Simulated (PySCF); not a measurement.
# KBe: basis, grid and Hamiltonian, part 3 of 4

PySCF 2.14.0; each run moves one setting of the base script, with the edits that it forces. Earlier steps stand in the parts before.

## (5) 6-31+g*

Edit 3 changes basis set: sto-3g → 6-31+g*.

The input, input.py:

```python
from pyscf import gto, scf, mcscf

mol = gto.M(
    atom='K 0 0 0; Be 0 0 2.76',
    basis='6-31+g*',
    charge=0,
    spin=1,
    verbose=4,
)
mf = scf.ROHF(mol)
mf.kernel()
mc = mcscf.CASSCF(mf, 6, 7)
mc.kernel()
mc.analyze()
mf.dip_moment()
print('orbital energies (hartree):', mf.mo_energy[..., max(0, mol.nelec[1]-3):mol.nelec[0]+3].round(4))
```

Launch:

```sh
OMP_NUM_THREADS=1 python input.py
```

Log:

```text
[... 14 set-up lines left out, the same as in an earlier log ...]
number of shells = 20
number of NR pGTOs = 110
number of NR cGTOs = 44
basis = 6-31+g*
[... 18 set-up lines left out, the same as in an earlier log ...]
init E= -613.717023841587
  HOMO = -0.0387391612947714  LUMO = 0.00710128695042046  gap/eV = 1.24738
cycle= 1 E= -613.65874600183  delta_E= 0.0583  |g|= 0.0407  |ddm|=  1.6
  HOMO = -0.0611858673494203  LUMO = -0.00191021286266894  gap/eV = 1.61297
cycle= 2 E= -613.66391749407  delta_E= -0.00517  |g|= 0.0119  |ddm|= 0.439
  HOMO = -0.0551267456522047  LUMO = 0.00545876526039274  gap/eV = 1.64862
cycle= 3 E= -613.664257677529  delta_E= -0.00034  |g|= 0.00456  |ddm|= 0.284
  HOMO = -0.0530704533231554  LUMO = 0.00639064660643661  gap/eV = 1.61802
cycle= 4 E= -613.664341038083  delta_E= -8.34e-05  |g|= 0.00178  |ddm|= 0.0836
  HOMO = -0.0530925757145586  LUMO = 0.00656695454629666  gap/eV = 1.62342
cycle= 5 E= -613.664359177432  delta_E= -1.81e-05  |g|= 0.000989  |ddm|= 0.0365
  HOMO = -0.0532815952452148  LUMO = 0.00665096817071583  gap/eV = 1.63085
cycle= 6 E= -613.664365992111  delta_E= -6.81e-06  |g|= 0.000531  |ddm|= 0.0197
  HOMO = -0.0532641007102346  LUMO = 0.00676889414655666  gap/eV = 1.63358
cycle= 7 E= -613.664368329656  delta_E= -2.34e-06  |g|= 0.000138  |ddm|= 0.0145
  HOMO = -0.0532540694697488  LUMO = 0.00679753806642713  gap/eV = 1.63409
cycle= 8 E= -613.664368475839  delta_E= -1.46e-07  |g|= 1.95e-05  |ddm|= 0.00573
  HOMO = -0.0532637367985871  LUMO = 0.00679861121360987  gap/eV = 1.63438
cycle= 9 E= -613.664368478084  delta_E= -2.25e-09  |g|= 5.45e-06  |ddm|= 0.000523
  HOMO = -0.0532662536340969  LUMO = 0.00679840563632809  gap/eV = 1.63444
cycle= 10 E= -613.664368478221  delta_E= -1.37e-10  |g|= 1.64e-06  |ddm|= 0.000344
  HOMO = -0.0532662858260295  LUMO = 0.00679852398117648  gap/eV = 1.63445
Extra cycle  E= -613.66436847823  delta_E= -8.87e-12  |g|= 8.71e-07  |ddm|= 2.6e-05
converged SCF energy = -613.66436847823

******** <class 'pyscf.mcscf.mc1step.CASSCF'> ********
CAS (4e+3e, 6o), ncore = 8, nvir = 30
max_cycle_macro = 50
max_cycle_micro = 4
conv_tol = 1e-07
conv_tol_grad = None
orbital rotation max_stepsize = 0.02
orbital rotation threshold for CI restart = 0.01
augmented hessian ah_max_cycle = 30
augmented hessian ah_conv_tol = 1e-12
augmented hessian ah_linear dependence = 1e-14
augmented hessian ah_level shift = 1e-08
augmented hessian ah_start_tol = 2.5
augmented hessian ah_start_cycle = 3
augmented hessian ah_grad_trust_region = 3
kf_trust_region = 3
kf_interval = 4
ci_response_space = 4
ci_grad_trust_region = 3
with_dep4 0
natorb = False
canonicalization = True
sorting_mo_energy = False
ao2mo_level = 2
internal_rotation = False
******** <class 'pyscf.fci.direct_spin1.FCISolver'> ********
max. cycles = 50
conv_tol = 1e-08
davidson only = False
linear dependence = 1e-12
level shift = 0.001
max iter space = 12
nroots = 1
pspace_size = 400
spin = None
CASCI E = -613.664520760844  S^2 = 0.7500000
Set conv_tol_grad to 0.000316228
macro iter   1 ( 21 JK    4 micro), CASSCF E = -613.672844137017  dE = -8.32337617e-03  S^2 = 0.7500000
               |grad[o]|=0.000636  |grad[c]|=0.0199  |ddm|=0.0217  |maxRot[o]|=0.299
macro iter   2 ( 21 JK    4 micro), CASSCF E = -613.695194947142  dE = -2.23508101e-02  S^2 = 0.7500000
               |grad[o]|=0.0147  |grad[c]|=0.0236  |ddm|=0.126  |maxRot[o]|=0.302
macro iter   3 ( 14 JK    4 micro), CASSCF E = -613.696674241292  dE = -1.47929415e-03  S^2 = 0.7500000
               |grad[o]|=0.0147  |grad[c]|=0.0236  |ddm|=0.0162  |maxRot[o]|=0.0913
macro iter   4 (  6 JK    2 micro), CASSCF E = -613.696676078624  dE = -1.83733164e-06  S^2 = 0.7500000
               |grad[o]|=0.00035  |grad[c]|=0.00202  |ddm|=0.000201  |maxRot[o]|= 0.05
macro iter   5 (  3 JK    1 micro), CASSCF E = -613.696676336840  dE = -2.58216460e-07  S^2 = 0.7500000
               |grad[o]|=0.00013  |grad[c]|=0.000877  |ddm|=8.7e-05  |maxRot[o]|= 0.02
macro iter   6 (  3 JK    1 micro), CASSCF E = -613.696676356379  dE = -1.95384473e-08  S^2 = 0.7500000
               |grad[o]|=3.63e-05  |grad[c]|=0.000129  |ddm|=3.74e-05  |maxRot[o]|=0.00695
1-step CASSCF converged in   6 macro ( 68 JK  16 micro) steps
CASSCF canonicalization
Density matrix diagonal elements [1.99999388 1.99999388 1.83737456 0.99698067 0.0828285  0.0828285 ]
CASSCF energy = -613.696676356379
CASCI E = -613.696676356379  E(CI) = -11.4178326030907  S^2 = 0.7500000
Natural occ [1.99999394 1.99999394 1.83740811 0.99694712 0.08282845 0.08282845]
Natural orbital (expansion on meta-Lowdin AOs) in CAS space
               #1        #2        #3        #4        #5
0 K 1s          -0.00000   0.00000  -0.00061  -0.00120   0.00000
0 K 2s          -0.00000   0.00000  -0.00344  -0.00617   0.00000
0 K 3s           0.00000  -0.00000   0.00863   0.01648  -0.00000
0 K 4s          -0.00000   0.00000   0.26987   0.91574  -0.00000
0 K 5s          -0.00000   0.00000  -0.01539  -0.03478  -0.00000
0 K 6s          -0.00000   0.00000  -0.01912  -0.02401  -0.00000
0 K 2px         -0.00014  -0.00450   0.00000   0.00000   0.00000
0 K 2py         -0.00450   0.00014  -0.00000  -0.00000  -0.00000
0 K 2pz         -0.00000   0.00000   0.00004   0.00006   0.00000
0 K 3px          0.03161   0.99947  -0.00000  -0.00000   0.00038
0 K 3py          0.99947  -0.03161   0.00000  -0.00000  -0.00322
0 K 3pz          0.00000  -0.00000   0.00198  -0.00392  -0.00000
0 K 4px          0.00007   0.00214  -0.00000  -0.00000  -0.01679
0 K 4py          0.00214  -0.00007   0.00000  -0.00000   0.14194
0 K 4pz          0.00000  -0.00000   0.01056  -0.09140   0.00000
0 K 5px         -0.00004  -0.00115  -0.00000  -0.00000   0.00424
0 K 5py         -0.00115   0.00004  -0.00000   0.00000  -0.03582
0 K 5pz         -0.00000   0.00000  -0.00954  -0.07101  -0.00000
0 K 6px         -0.00005  -0.00158   0.00000   0.00000   0.00522
0 K 6py         -0.00158   0.00005  -0.00000   0.00000  -0.04409
0 K 6pz         -0.00000   0.00000  -0.01596  -0.05719  -0.00000
0 K 3dxy         0.00000   0.00000  -0.00000   0.00000  -0.00000
0 K 3dyz         0.00444  -0.00014   0.00000  -0.00000   0.11418
0 K 3dz^2        0.00000  -0.00000   0.03227   0.05081   0.00000
0 K 3dxz         0.00014   0.00444  -0.00000   0.00000  -0.01351
0 K 3dx2-y2     -0.00000   0.00000   0.00000  -0.00000   0.00000
1 Be 1s          0.00000  -0.00000   0.00927   0.00009   0.00000
1 Be 2s         -0.00000   0.00000   0.95967  -0.27128  -0.00000
1 Be 3s         -0.00000  -0.00000  -0.00548  -0.12038  -0.00000
1 Be 4s         -0.00000   0.00000   0.00479  -0.14562  -0.00000
1 Be 2px         0.00007   0.00233   0.00000  -0.00000  -0.11444
1 Be 2py         0.00233  -0.00007  -0.00000  -0.00000   0.96734
1 Be 2pz        -0.00000   0.00000  -0.05991  -0.17044  -0.00000
1 Be 3px        -0.00001  -0.00016   0.00000  -0.00000   0.01293
1 Be 3py        -0.00016   0.00001  -0.00000  -0.00000  -0.10931
1 Be 3pz         0.00000  -0.00000   0.01239   0.00311   0.00000
1 Be 4px         0.00000   0.00000   0.00000  -0.00000   0.00478
1 Be 4py         0.00000  -0.00000  -0.00000  -0.00000  -0.04037
1 Be 4pz         0.00000  -0.00000   0.00989  -0.04147   0.00000
1 Be 3dxy       -0.00000   0.00000  -0.00000   0.00000  -0.00000
1 Be 3dyz       -0.00130   0.00004  -0.00000   0.00000  -0.02137
1 Be 3dz^2       0.00000  -0.00000  -0.00657   0.00144  -0.00000
1 Be 3dxz       -0.00004  -0.00130   0.00000  -0.00000   0.00253
1 Be 3dx2-y2    -0.00000   0.00000  -0.00000  -0.00000  -0.00000
               #6
0 K 1s           0.00000
0 K 2s           0.00000
0 K 3s          -0.00000
0 K 4s          -0.00000
0 K 5s          -0.00000
0 K 6s          -0.00000
0 K 2px         -0.00000
0 K 2py         -0.00000
0 K 2pz          0.00000
0 K 3px         -0.00322
0 K 3py         -0.00038
0 K 3pz         -0.00000
0 K 4px          0.14194
0 K 4py          0.01679
0 K 4pz          0.00000
0 K 5px         -0.03582
0 K 5py         -0.00424
0 K 5pz         -0.00000
0 K 6px         -0.04409
0 K 6py         -0.00522
0 K 6pz         -0.00000
0 K 3dxy        -0.00000
0 K 3dyz         0.01351
0 K 3dz^2        0.00000
0 K 3dxz         0.11418
0 K 3dx2-y2     -0.00000
1 Be 1s          0.00000
1 Be 2s         -0.00000
1 Be 3s         -0.00000
1 Be 4s         -0.00000
1 Be 2px         0.96734
1 Be 2py         0.11444
1 Be 2pz        -0.00000
1 Be 3px        -0.10931
1 Be 3py        -0.01293
1 Be 3pz         0.00000
1 Be 4px        -0.04037
1 Be 4py        -0.00478
1 Be 4pz         0.00000
1 Be 3dxy        0.00000
1 Be 3dyz       -0.00253
1 Be 3dz^2      -0.00000
1 Be 3dxz       -0.02137
1 Be 3dx2-y2    -0.00000
<mo_coeff-mcscf|mo_coeff-hf>  1      1        1.00000000
<mo_coeff-mcscf|mo_coeff-hf>  2      2        0.99999996
<mo_coeff-mcscf|mo_coeff-hf>  3      5        0.99999996
<mo_coeff-mcscf|mo_coeff-hf>  4      3        0.99833043
<mo_coeff-mcscf|mo_coeff-hf>  5      4        0.99833043
<mo_coeff-mcscf|mo_coeff-hf>  6      6        0.99993151
<mo_coeff-mcscf|mo_coeff-hf>  7      7        0.99999404
<mo_coeff-mcscf|mo_coeff-hf>  8      8        0.99963961
<mo_coeff-mcscf|mo_coeff-hf>  9      9        0.99999051
<mo_coeff-mcscf|mo_coeff-hf>  10     10       0.99999051
<mo_coeff-mcscf|mo_coeff-hf>  11     11       0.99913429
<mo_coeff-mcscf|mo_coeff-hf>  12     12       0.99706530
<mo_coeff-mcscf|mo_coeff-hf>  13     17      -0.55082382
<mo_coeff-mcscf|mo_coeff-hf>  13     24       0.50721395
<mo_coeff-mcscf|mo_coeff-hf>  14     18      -0.55082382
<mo_coeff-mcscf|mo_coeff-hf>  14     25       0.50721395
<mo_coeff-mcscf|mo_coeff-hf>  15     15       0.99248057
<mo_coeff-mcscf|mo_coeff-hf>  16     14       0.87852497
<mo_coeff-mcscf|mo_coeff-hf>  17     13       0.87852497
<mo_coeff-mcscf|mo_coeff-hf>  18     16       0.99246391
<mo_coeff-mcscf|mo_coeff-hf>  19     19       0.99282728
<mo_coeff-mcscf|mo_coeff-hf>  20     17      -0.51085409
<mo_coeff-mcscf|mo_coeff-hf>  20     20       0.44148281
<mo_coeff-mcscf|mo_coeff-hf>  20     21       0.68465838
<mo_coeff-mcscf|mo_coeff-hf>  21     18      -0.51085409
<mo_coeff-mcscf|mo_coeff-hf>  21     20       0.68465838
<mo_coeff-mcscf|mo_coeff-hf>  21     21      -0.44148281
<mo_coeff-mcscf|mo_coeff-hf>  22     22       0.99640318
<mo_coeff-mcscf|mo_coeff-hf>  23     17       0.45523076
<mo_coeff-mcscf|mo_coeff-hf>  23     24       0.64997172
<mo_coeff-mcscf|mo_coeff-hf>  24     18       0.45523076
<mo_coeff-mcscf|mo_coeff-hf>  24     25       0.64997172
<mo_coeff-mcscf|mo_coeff-hf>  25     23       0.99790413
<mo_coeff-mcscf|mo_coeff-hf>  26     26       0.99759286
<mo_coeff-mcscf|mo_coeff-hf>  27     25      -0.40276570
<mo_coeff-mcscf|mo_coeff-hf>  27     28       0.86631389
<mo_coeff-mcscf|mo_coeff-hf>  28     24      -0.40276570
<mo_coeff-mcscf|mo_coeff-hf>  28     29       0.86631389
<mo_coeff-mcscf|mo_coeff-hf>  29     27       0.99789862
<mo_coeff-mcscf|mo_coeff-hf>  30     30       0.99979043
<mo_coeff-mcscf|mo_coeff-hf>  31     31       0.99084204
<mo_coeff-mcscf|mo_coeff-hf>  32     32       0.99084204
<mo_coeff-mcscf|mo_coeff-hf>  33     33      -0.46864471
<mo_coeff-mcscf|mo_coeff-hf>  33     34       0.87102731
<mo_coeff-mcscf|mo_coeff-hf>  34     33       0.87102731
<mo_coeff-mcscf|mo_coeff-hf>  34     34       0.46864471
<mo_coeff-mcscf|mo_coeff-hf>  35     35       0.99986726
<mo_coeff-mcscf|mo_coeff-hf>  36     36      -0.48190829
<mo_coeff-mcscf|mo_coeff-hf>  36     37       0.83852843
<mo_coeff-mcscf|mo_coeff-hf>  37     36       0.83852843
<mo_coeff-mcscf|mo_coeff-hf>  37     37       0.48190829
<mo_coeff-mcscf|mo_coeff-hf>  38     38       0.99993037
<mo_coeff-mcscf|mo_coeff-hf>  39     39       0.99997925
<mo_coeff-mcscf|mo_coeff-hf>  40     40       0.70752288
<mo_coeff-mcscf|mo_coeff-hf>  40     41       0.70669043
<mo_coeff-mcscf|mo_coeff-hf>  41     40      -0.70669043
<mo_coeff-mcscf|mo_coeff-hf>  41     41       0.70752288
<mo_coeff-mcscf|mo_coeff-hf>  42     43       0.97288648
<mo_coeff-mcscf|mo_coeff-hf>  43     42       0.97288648
<mo_coeff-mcscf|mo_coeff-hf>  44     44       0.99991908
** Largest CI components **
  [alpha occ-orbitals] [beta occ-orbitals]            CI coefficient
  [0 1 2 3]            [0 1 2]                        -0.957409195760
  [0 1 3 4]            [0 1 4]                        -0.199071330669
  [0 1 3 5]            [0 1 5]                        -0.199071330669
 ** Mulliken pop on meta-lowdin orthogonal AOs  **
 ** Mulliken pop  **
pop of  0 K 1s            2.00000
pop of  0 K 2s            1.99995
pop of  0 K 3s            1.99968
pop of  0 K 4s            0.97063
pop of  0 K 5s            0.00165
pop of  0 K 6s            0.00125
pop of  0 K 2px           2.00000
pop of  0 K 2py           2.00000
pop of  0 K 2pz           2.00000
pop of  0 K 3px           1.99992
pop of  0 K 3py           1.99992
pop of  0 K 3pz           1.99951
pop of  0 K 4px           0.00170
pop of  0 K 4py           0.00170
pop of  0 K 4pz           0.00853
pop of  0 K 5px           0.00011
pop of  0 K 5py           0.00011
pop of  0 K 5pz           0.00520
pop of  0 K 6px           0.00017
pop of  0 K 6py           0.00017
pop of  0 K 6pz           0.00374
pop of  0 K 3dxy          0.00000
pop of  0 K 3dyz          0.00113
pop of  0 K 3dz^2         0.00460
pop of  0 K 3dxz          0.00113
pop of  0 K 3dx2-y2       0.00000
pop of  1 Be 1s           1.99998
pop of  1 Be 2s           1.76575
pop of  1 Be 3s           0.01453
pop of  1 Be 4s           0.02120
pop of  1 Be 2px          0.07860
pop of  1 Be 2py          0.07860
pop of  1 Be 2pz          0.03579
pop of  1 Be 3px          0.00100
pop of  1 Be 3py          0.00100
pop of  1 Be 3pz          0.00033
pop of  1 Be 4px          0.00014
pop of  1 Be 4py          0.00014
pop of  1 Be 4pz          0.00190
pop of  1 Be 3dxy         0.00000
pop of  1 Be 3dyz         0.00004
pop of  1 Be 3dz^2        0.00012
pop of  1 Be 3dxz         0.00004
pop of  1 Be 3dx2-y2      0.00000
 ** Mulliken atomic charges  **
charge of    0K =     -0.00083
charge of    1Be =      0.00083
Mulliken spin population analysis on meta-Lowdin AOs:
 ** Mulliken pop on meta-lowdin orthogonal AOs  **
 ** Mulliken pop  **
pop of  0 K 1s            0.00000
pop of  0 K 2s            0.00004
pop of  0 K 3s            0.00028
pop of  0 K 4s            0.85191
pop of  0 K 5s            0.00124
pop of  0 K 6s            0.00061
pop of  0 K 2px           0.00000
pop of  0 K 2py           0.00000
pop of  0 K 2pz           0.00000
pop of  0 K 3px           0.00000
pop of  0 K 3py           0.00000
pop of  0 K 3pz           0.00001
pop of  0 K 4px           0.00000
pop of  0 K 4py           0.00000
pop of  0 K 4pz           0.00826
pop of  0 K 5px           0.00000
pop of  0 K 5py           0.00000
pop of  0 K 5pz           0.00507
pop of  0 K 6px           0.00000
pop of  0 K 6py           0.00000
pop of  0 K 6pz           0.00332
pop of  0 K 3dxy          0.00000
pop of  0 K 3dyz          0.00000
pop of  0 K 3dz^2         0.00268
pop of  0 K 3dxz          0.00000
pop of  0 K 3dx2-y2       0.00000
pop of  1 Be 1s           0.00000
pop of  1 Be 2s           0.05968
pop of  1 Be 3s           0.01448
pop of  1 Be 4s           0.02108
pop of  1 Be 2px          0.00000
pop of  1 Be 2py          0.00000
pop of  1 Be 2pz          0.02962
pop of  1 Be 3px          0.00000
pop of  1 Be 3py          0.00000
pop of  1 Be 3pz          0.00001
pop of  1 Be 4px         -0.00000
pop of  1 Be 4py         -0.00000
pop of  1 Be 4pz          0.00169
pop of  1 Be 3dxy         0.00000
pop of  1 Be 3dyz         0.00000
pop of  1 Be 3dz^2        0.00000
pop of  1 Be 3dxz         0.00000
pop of  1 Be 3dx2-y2      0.00000
 ** Mulliken atomic charges  **
charge of    0K =     18.12657
charge of    1Be =      3.87343
spop of 0 K 1s          0.00000
spop of 0 K 2s          0.00004
spop of 0 K 3s          0.00028
spop of 0 K 4s          0.85191
spop of 0 K 5s          0.00124
spop of 0 K 6s          0.00061
spop of 0 K 2px         0.00000
spop of 0 K 2py         0.00000
spop of 0 K 2pz         0.00000
spop of 0 K 3px         0.00000
spop of 0 K 3py         0.00000
spop of 0 K 3pz         0.00001
spop of 0 K 4px         0.00000
spop of 0 K 4py         0.00000
spop of 0 K 4pz         0.00826
spop of 0 K 5px         0.00000
spop of 0 K 5py         0.00000
spop of 0 K 5pz         0.00507
spop of 0 K 6px         0.00000
spop of 0 K 6py         0.00000
spop of 0 K 6pz         0.00332
spop of 0 K 3dxy        0.00000
spop of 0 K 3dyz        0.00000
spop of 0 K 3dz^2       0.00268
spop of 0 K 3dxz        0.00000
spop of 0 K 3dx2-y2     0.00000
spop of 1 Be 1s         0.00000
spop of 1 Be 2s         0.05968
spop of 1 Be 3s         0.01448
spop of 1 Be 4s         0.02108
spop of 1 Be 2px        0.00000
spop of 1 Be 2py        0.00000
spop of 1 Be 2pz        0.02962
spop of 1 Be 3px        0.00000
spop of 1 Be 3py        0.00000
spop of 1 Be 3pz        0.00001
spop of 1 Be 4px       -0.00000
spop of 1 Be 4py       -0.00000
spop of 1 Be 4pz        0.00169
spop of 1 Be 3dxy       0.00000
spop of 1 Be 3dyz       0.00000
spop of 1 Be 3dz^2      0.00000
spop of 1 Be 3dxz       0.00000
spop of 1 Be 3dx2-y2    0.00000
Mulliken atomic spins:
spin of  0K =      0.87343
spin of  1Be =      0.12657
Dipole moment(X, Y, Z, Debye):  0.00000,  0.00000,  1.31254
orbital energies (hartree): [-0.9525 -0.9525 -0.3315 -0.0533  0.0068  0.0068  0.0081]
```

It took 3.4 s on 1 thread of Intel Xeon Platinum 8259CL at 2.50GHz, shared host.

Outcome: E(SCF) = -613.664368 Eh, 10 cycles, E(CAS) − E(SCF) = -0.03231 Eh, μ = 1.31 D (reversed against the base) (of the SCF density).

Natural occupations of the active orbitals: 2.00, 2.00, 1.84, 1.00, 0.08, 0.08. 1 lie more than 0.1 from a whole number, so several configurations matter.

(Continued in part 4 of 4.)
